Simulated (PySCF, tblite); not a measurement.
# C₄H₁₀F₃GeN: geometry, infrared bands and NMR shifts

Wanted: the infrared bands and NMR shifts of C₄H₁₀F₃GeN (`CN(C)[CH2][GeH2][C](F)(F)F`), by calculation.

Programs: tblite 0.8.0 and PySCF 2.14.0, with density-fitted response routines of our own. Each step states its level of theory. These are calculated values for one molecule in the gas phase, unless marked as measured. Atoms are numbered from 0 throughout.

## Step 1: The starting structure

19 atoms, charge 0, multiplicity 1; geometry from: force field or distance geometry start.

Bonds of the start (Å): C0–N1 1.45, N1–C2 1.48, N1–C3 1.48, C3–Ge4 1.96, Ge4–C5 1.95, C5–F6 1.38, C5–F7 1.39, C5–F8 1.38, C0–H9 1.10, C0–H10 1.12, C0–H11 1.12, C2–H12 1.11, C2–H13 1.10, C2–H14 1.12, C3–H15 1.10, C3–H16 1.12, Ge4–H17 1.54, Ge4–H18 1.55.

## Step 2: Relaxing the molecule with GFN2-xTB

What the job is given:

```
{"job": {"kind": "relax", "xc": "GFN2-xTB", "basis": "xTB"}, "charge": 0, "multiplicity": 1}
C     -2.032800     0.600600    -0.850500
N     -0.905500    -0.070300    -0.224000
C     -1.388800    -1.113200     0.712200
C     -0.062600     0.914600     0.492200
Ge     1.743300     0.208300     0.764600
C      2.445700    -0.415400    -0.946400
F      1.681800    -1.462100    -1.408700
F      3.760000    -0.835100    -0.767900
F      2.424700     0.613800    -1.860800
H     -1.683300     1.325300    -1.607400
H     -2.684500    -0.135200    -1.383200
H     -2.661800     1.142400    -0.096100
H     -2.001300    -1.861000     0.161700
H     -0.547300    -1.654700     1.173200
H     -2.034600    -0.659700     1.512900
H      0.051000     1.838100    -0.086400
H     -0.499500     1.190000     1.487700
H      2.648800     1.337700     1.302500
H      1.737000    -0.954600     1.781800
```

Command:

```sh
> OMP_NUM_THREADS=1 python probes_run.py task.json out
```

One launch serves the whole session: the jobs run in the order shown.

What it wrote:

```text
step      E/eV     max force
  0    -889.58576    1.665
  1    -889.75975    0.938
  2    -889.86322    0.917
  3    -889.88848    0.375
  4    -889.90510    0.266
  5    -889.91314    0.397
  6    -889.92740    0.373
  7    -889.93498    0.229
  8    -889.94011    0.173
  9    -889.94229    0.112
 10    -889.94375    0.097
 11    -889.94532    0.119
 12    -889.94736    0.144
 13    -889.94919    0.111
 14    -889.95029    0.065
 15    -889.95085    0.046
 16    -889.95130    0.074
 17    -889.95178    0.079
 18    -889.95226    0.062
 19    -889.95266    0.066
 20    -889.95296    0.048
 21    -889.95316    0.045
 22    -889.95330    0.029
 23    -889.95341    0.028
 24    -889.95350    0.024
 25    -889.95361    0.031
 26    -889.95373    0.028
 27    -889.95386    0.029
 28    -889.95402    0.034
 29    -889.95422    0.045
 30    -889.95446    0.055
 31    -889.95473    0.047
 32    -889.95502    0.050
 33    -889.95532    0.045
 34    -889.95565    0.044
 35    -889.95601    0.047
 36    -889.95639    0.051
 37    -889.95678    0.045
 38    -889.95717    0.040
 39    -889.95756    0.050
 40    -889.95797    0.057
 41    -889.95841    0.060
 42    -889.95882    0.044
 43    -889.95914    0.034
 44    -889.95937    0.028
 45    -889.95954    0.027
 46    -889.95973    0.029
 47    -889.95998    0.050
 48    -889.96030    0.062
 49    -889.96067    0.048
 50    -889.96103    0.044
 51    -889.96139    0.048
 52    -889.96175    0.049
 53    -889.96204    0.047
 54    -889.96221    0.048
 55    -889.96245    0.052
 56    -889.96271    0.051
 57    -889.96318    0.045
 58    -889.96351    0.040
 59    -889.96381    0.036
 60    -889.96402    0.034
 61    -889.96429    0.056
 62    -889.96464    0.064
 63    -889.96496    0.046
 64    -889.96517    0.036
 65    -889.96535    0.038
 66    -889.96552    0.040
 67    -889.96582    0.040
 68    -889.96598    0.031
 69    -889.96616    0.038
 70    -889.96636    0.040
 71    -889.96666    0.051
 72    -889.96703    0.058
 73    -889.96734    0.043
 74    -889.96751    0.031
 75    -889.96762    0.031
 76    -889.96774    0.026
 77    -889.96787    0.025
 78    -889.96797    0.020
 79    -889.96804    0.023
 80    -889.96810    0.021
 81    -889.96818    0.019
 82    -889.96827    0.019
 83    -889.96835    0.028
 84    -889.96840    0.026
 85    -889.96845    0.021
 86    -889.96850    0.017
 87    -889.96855    0.014
 88    -889.96859    0.013
 89    -889.96863    0.012
 90    -889.96866    0.012
 91    -889.96870    0.013
 92    -889.96873    0.012
 93    -889.96875    0.010
```

Relaxation path: (not every step is listed)

| step | energy from step 0 (eV) | largest force (eV/Å) |
| --- | --- | --- |
| 0 | 0.0000 | 1.6654 |
| 1 | -0.1740 | 0.9379 |
| 2 | -0.2775 | 0.9168 |
| 3 | -0.3027 | 0.3751 |
| 4 | -0.3193 | 0.2661 |
| 5 | -0.3274 | 0.3973 |
| 6 | -0.3416 | 0.3733 |
| 7 | -0.3492 | 0.2290 |
| 8 | -0.3543 | 0.1732 |
| 16 | -0.3655 | 0.0744 |
| 24 | -0.3677 | 0.0243 |
| 32 | -0.3693 | 0.0497 |
| 40 | -0.3722 | 0.0573 |
| 48 | -0.3745 | 0.0617 |
| 56 | -0.3769 | 0.0505 |
| 64 | -0.3794 | 0.0356 |
| 72 | -0.3813 | 0.0581 |
| 80 | -0.3823 | 0.0212 |
| 88 | -0.3828 | 0.0132 |
| 89 | -0.3829 | 0.0124 |
| 90 | -0.3829 | 0.0119 |
| 91 | -0.3829 | 0.0133 |
| 92 | -0.3830 | 0.0121 |
| 93 | -0.3830 | 0.0103 |

Distances of close pairs at the start and the end, largest changes first:

| bond | before (Å) | after (Å) | change (Å) |
| --- | --- | --- | --- |
| Ge4–C5 | 1.952 | 2.004 | +0.052 |
| C5–F7 | 1.391 | 1.349 | -0.042 |
| Ge4–H18 | 1.545 | 1.504 | -0.041 |
| Ge4–H17 | 1.544 | 1.504 | -0.040 |
| N1–C2 | 1.482 | 1.446 | -0.037 |
| N1–C3 | 1.481 | 1.446 | -0.035 |
| C3–Ge4 | 1.958 | 1.992 | +0.034 |
| C5–F6 | 1.376 | 1.343 | -0.033 |

The end geometry stands in the next job.

## Step 3: Harmonic vibrations with GFN2-xTB

What the job is given:

```
{"job": {"kind": "ir", "xc": "GFN2-xTB", "basis": "xTB"}, "charge": 0, "multiplicity": 1}
C     -1.978457     0.664357    -0.871716
N     -0.866265     0.037061    -0.186818
C     -1.296425    -1.103336     0.591063
C     -0.121680     0.976934     0.621360
Ge     1.720852     0.272131     0.896078
C      2.260081    -0.523252    -0.862433
F      1.697056    -1.720912    -1.092207
F      3.593288    -0.713075    -0.946798
F      1.929517     0.265261    -1.899930
H     -1.600983     1.456246    -1.516798
H     -2.472411    -0.080115    -1.494160
H     -2.717583     1.090652    -0.176151
H     -1.812654    -1.805148    -0.061025
H     -0.419900    -1.603401     1.009633
H     -1.969702    -0.820784     1.415303
H     -0.011906     1.910828     0.063962
H     -0.620865     1.216736     1.572578
H      2.760322     1.317988     1.194015
H      1.917913    -0.828919     1.901389
```

What it wrote:

```text
mode    cm-1     km/mol
  1      28.5      0.10
  2      33.3      0.03
  3      43.4      0.32
  4     108.1      2.36
  5     155.6      3.03
  6     175.8      0.42
  7     218.0      0.63
  8     229.6      0.02
  9     244.7      5.48
 10     294.9     32.43
 11     326.1      8.90
 12     373.7     31.38
 13     387.6      5.44
 14     443.2     17.66
 15     455.4      6.22
 16     464.1      4.81
 17     591.3     19.51
 18     613.2     78.46
 19     641.5     18.59
 20     668.3    160.60
 21     797.9     49.95
 22     830.7    196.20
 23     876.2     24.37
 24    1015.0    228.68
 25    1033.5    176.80
 26    1040.5     35.34
 27    1057.0     20.30
 28    1079.8      3.54
 29    1105.4     62.52
 30    1111.8     57.42
 31    1159.5      4.86
 32    1229.2     22.11
 33    1263.4      6.04
 34    1285.2     13.96
 35    1411.1      0.49
 36    1421.5      0.63
 37    1437.3      0.88
 38    1471.9      4.70
 39    1481.0      5.56
 40    1487.3      2.41
 41    1493.8     11.05
 42    1954.4    198.69
 43    2015.9    462.45
 44    2814.6     45.88
 45    2850.8     35.63
 46    2862.3    155.72
 47    2943.7     23.95
 48    2967.1     40.97
 49    3018.3     19.70
 50    3021.4     24.91
 51    3028.5     38.28
```

The strongest bands and the atoms that carry them (share of the mass-weighted mode):

| cm⁻¹ | km/mol | atoms |
| --- | --- | --- |
| 613 | 78.5 | H18 43 %, C3 31 % |
| 668 | 160.6 | H17 39 %, C3 27 %, H18 12 % |
| 831 | 196.2 | H17 47 %, H18 46 % |
| 1015 | 228.7 | C5 70 %, F7 20 % |
| 1034 | 176.8 | C5 65 %, F6 13 %, F8 13 % |
| 1954 | 198.7 | H18 51 %, H17 48 % |
| 2016 | 462.4 | H17 51 %, H18 48 % |
| 2862 | 155.7 | H11 77 %, H14 16 % |

## Step 4: Shielding tensors: PBE0/pcSseg-1

The job, as its differences from that of step 3:

```diff
@@ -1,2 +1,2 @@
-{"job": {"kind": "ir", "xc": "GFN2-xTB", "basis": "xTB"}, "charge": 0, "multiplicity": 1}
+{"job": {"kind": "nmr", "xc": "PBE0", "basis": "pcSseg-1"}, "charge": 0, "multiplicity": 1}
 C     -1.978457     0.664357    -0.871716
```

Method: GIAO PBE0/pcSseg-1 NMR shielding, non-relativistic, gas phase.

What it wrote:

```text
coarse grid: 73880 points
cycle   1  E = -2588.4757390812  dE =  3.862e-01  |g| = 1.189e+00  |ddm| = 3.821e+00
cycle   2  E = -2588.3246060861  dE =  1.511e-01  |g| = 1.528e+00  |ddm| = 1.356e+00
cycle   3  E = -2588.6389706863  dE = -3.144e-01  |g| = 1.528e-01  |ddm| = 8.421e-01
cycle   4  E = -2588.6421017272  dE = -3.131e-03  |g| = 5.800e-02  |ddm| = 9.551e-02
cycle   5  E = -2588.6424502698  dE = -3.485e-04  |g| = 7.601e-03  |ddm| = 3.093e-02
cycle   6  E = -2588.6424594145  dE = -9.145e-06  |g| = 1.770e-03  |ddm| = 8.513e-03
final grid: 157400 points
cycle   7  E = -2588.6425131891  dE =  4.029e-09  |g| = 2.112e-03  |ddm| = 3.784e-03
cycle   8  E = -2588.6425126118  dE =  5.772e-07  |g| = 2.977e-03  |ddm| = 3.116e-03
cycle   9  E = -2588.6425139342  dE = -1.322e-06  |g| = 2.203e-04  |ddm| = 1.599e-03
cycle  10  E = -2588.6425139438  dE = -9.648e-09  |g| = 4.077e-05  |ddm| = 2.169e-04
cycle  11  E = -2588.6425139440  dE = -2.237e-10  |g| = 3.795e-06  |ddm| = 2.731e-05
converged SCF energy = -2588.6425139440

GIAO shielding tensors (ppm)
atom      isotropic    diamagn.    paramagn.     s11        s22        s33       span
  0 C      135.770     246.582    -110.812    107.381    114.394    185.535     78.154
  1 N      232.738     323.302     -90.564    194.449    246.655    257.111     62.662
  2 C      138.818     248.960    -110.142    110.434    123.328    182.694     72.260
  3 C      137.801     251.184    -113.383    105.267    120.327    187.810     82.543
  4 Ge    1497.722    2754.622   -1256.900   1412.384   1479.961   1600.820    188.436
  5 C       46.576     247.085    -200.509     40.488     42.890     56.350     15.862
  6 F      233.415     477.609    -244.194    136.267    238.402    325.576    189.309
  7 F      235.076     470.888    -235.812    136.204    237.667    331.358    195.155
  8 F      240.742     477.414    -236.672    143.846    247.550    330.830    186.984
  9 H       29.163      30.791      -1.628     24.290     27.377     35.822     11.532
 10 H       29.183      30.384      -1.201     24.958     26.138     36.452     11.494
 11 H       29.772      29.552       0.220     26.495     26.737     36.084      9.589
 12 H       29.231      31.369      -2.138     25.385     26.185     36.122     10.737
 13 H       28.951      32.246      -3.295     23.731     29.584     33.537      9.806
 14 H       30.038      30.761      -0.723     26.823     27.219     36.071      9.248
 15 H       28.880      32.408      -3.528     23.815     29.201     33.624      9.810
 16 H       29.507      31.473      -1.966     24.750     28.913     34.858     10.109
 17 H       27.524      28.033      -0.509     20.924     22.354     39.294     18.370
 18 H       27.273      28.725      -1.452     21.503     22.299     38.017     16.514
```

Run time: 51 s. Hardware: 1 thread of Arm Neoverse V2, shared host; peak memory 1.1 GiB.

The references, computed at this level on geometries of the same kind, shield at (ppm): 1H TMS 31.72, 13C TMS 186.9, 19F CFCl3 170.9, 15N NH3 267.7, 73Ge GeMe4 1331. Their shielding less the atom's gives the shift. The references are single molecules in the gas phase, so shifts against H2O, NH3, PH3, H3PO4 or CFCl3 are not on the usual liquid scales and can be off by tens of ppm. Atoms listed in one row are averaged.

| atoms | environment | σ (ppm) | δ (ppm) |
| --- | --- | --- | --- |
| C5 | CF3 carbon | 46.6 | 140.3 |
| C0, C2 | methyl carbon bonded to N | 137.3 | 49.6 |
| C3 | sp3 CH2 bonded to Ge and N | 137.8 | 49.1 |
| H17, H18 | hydrogen on a germanium bonded to 2 C | 27.40 | 4.32 |
| H15, H16 | hydrogen on an sp3 CH2 bonded to Ge and N | 29.19 | 2.52 |
| H9, H10, H11, H12, H13, H14 | hydrogen on a methyl carbon bonded to N | 29.39 | 2.33 |
| N1 | amine nitrogen | 232.7 | 35.0 |
| Ge4 | germanium bonded to 2 C, 2 H | 1498 | -167 |
| F6, F7, F8 | fluorine of a CF3 group | 236.4 | -65.5 |

The run also stored atomic charges by several schemes (e):

| atoms | Mulliken | IAO | Hirshfeld | ESP fit |
| --- | --- | --- | --- | --- |
| C0, C2 | -0.09 | -0.30 | -0.07 | -0.45 |
| N1 | -0.60 | -0.24 | -0.10 | -0.11 |
| C3 | -0.29 | -0.38 | -0.10 | -0.11 |
| Ge4 | 0.38 | 0.59 | 0.32 | 0.19 |
| C5 | 0.55 | 0.58 | 0.17 | 0.40 |
| F6, F7, F8 | -0.27 | -0.28 | -0.11 | -0.18 |

Mayer bond orders: C0–N1 0.97, N1–C2 0.97, N1–C3 0.96, C3–Ge4 0.94, Ge4–C5 0.80, C5–F6 0.96, C5–F7 0.96, C5–F8 0.96.

## Step 5: Summary of results

```
                                                                 quantity                  value
                                strongest single infrared mode (GFN2-xTB)  2016 cm⁻¹, 462 km/mol
                                             zero-point energy (GFN2-xTB)          84.4 kcal/mol
  13C shifts against TMS (PBE0/pcSseg-1, means over atoms taken as alike)  140.3, 49.6, 49.1 ppm
   1H shifts against TMS (PBE0/pcSseg-1, means over atoms taken as alike)   4.32, 2.52, 2.33 ppm
                                   15N shifts against NH3 (PBE0/pcSseg-1)               35.0 ppm
                                73Ge shifts against GeMe4 (PBE0/pcSseg-1)               -167 ppm
19F shifts against CFCl3 (PBE0/pcSseg-1, means over atoms taken as alike)              -65.5 ppm
```

Over 93 steps the energy fell by 0.383 eV; of the close pairs, Ge4–C5 changed most, 1.952 to 2.004 Å. All 51 modes are real, so the xTB geometry is a minimum. The strongest single mode, at 2016 cm⁻¹, moves mainly H17 and H18. Unscaled tight-binding wavenumbers are off by several per cent, some by more. Its intensities can rank the bands wrongly. Spin-orbit coupling is left out, which matters for shieldings and couplings at and beside the heavy atoms.
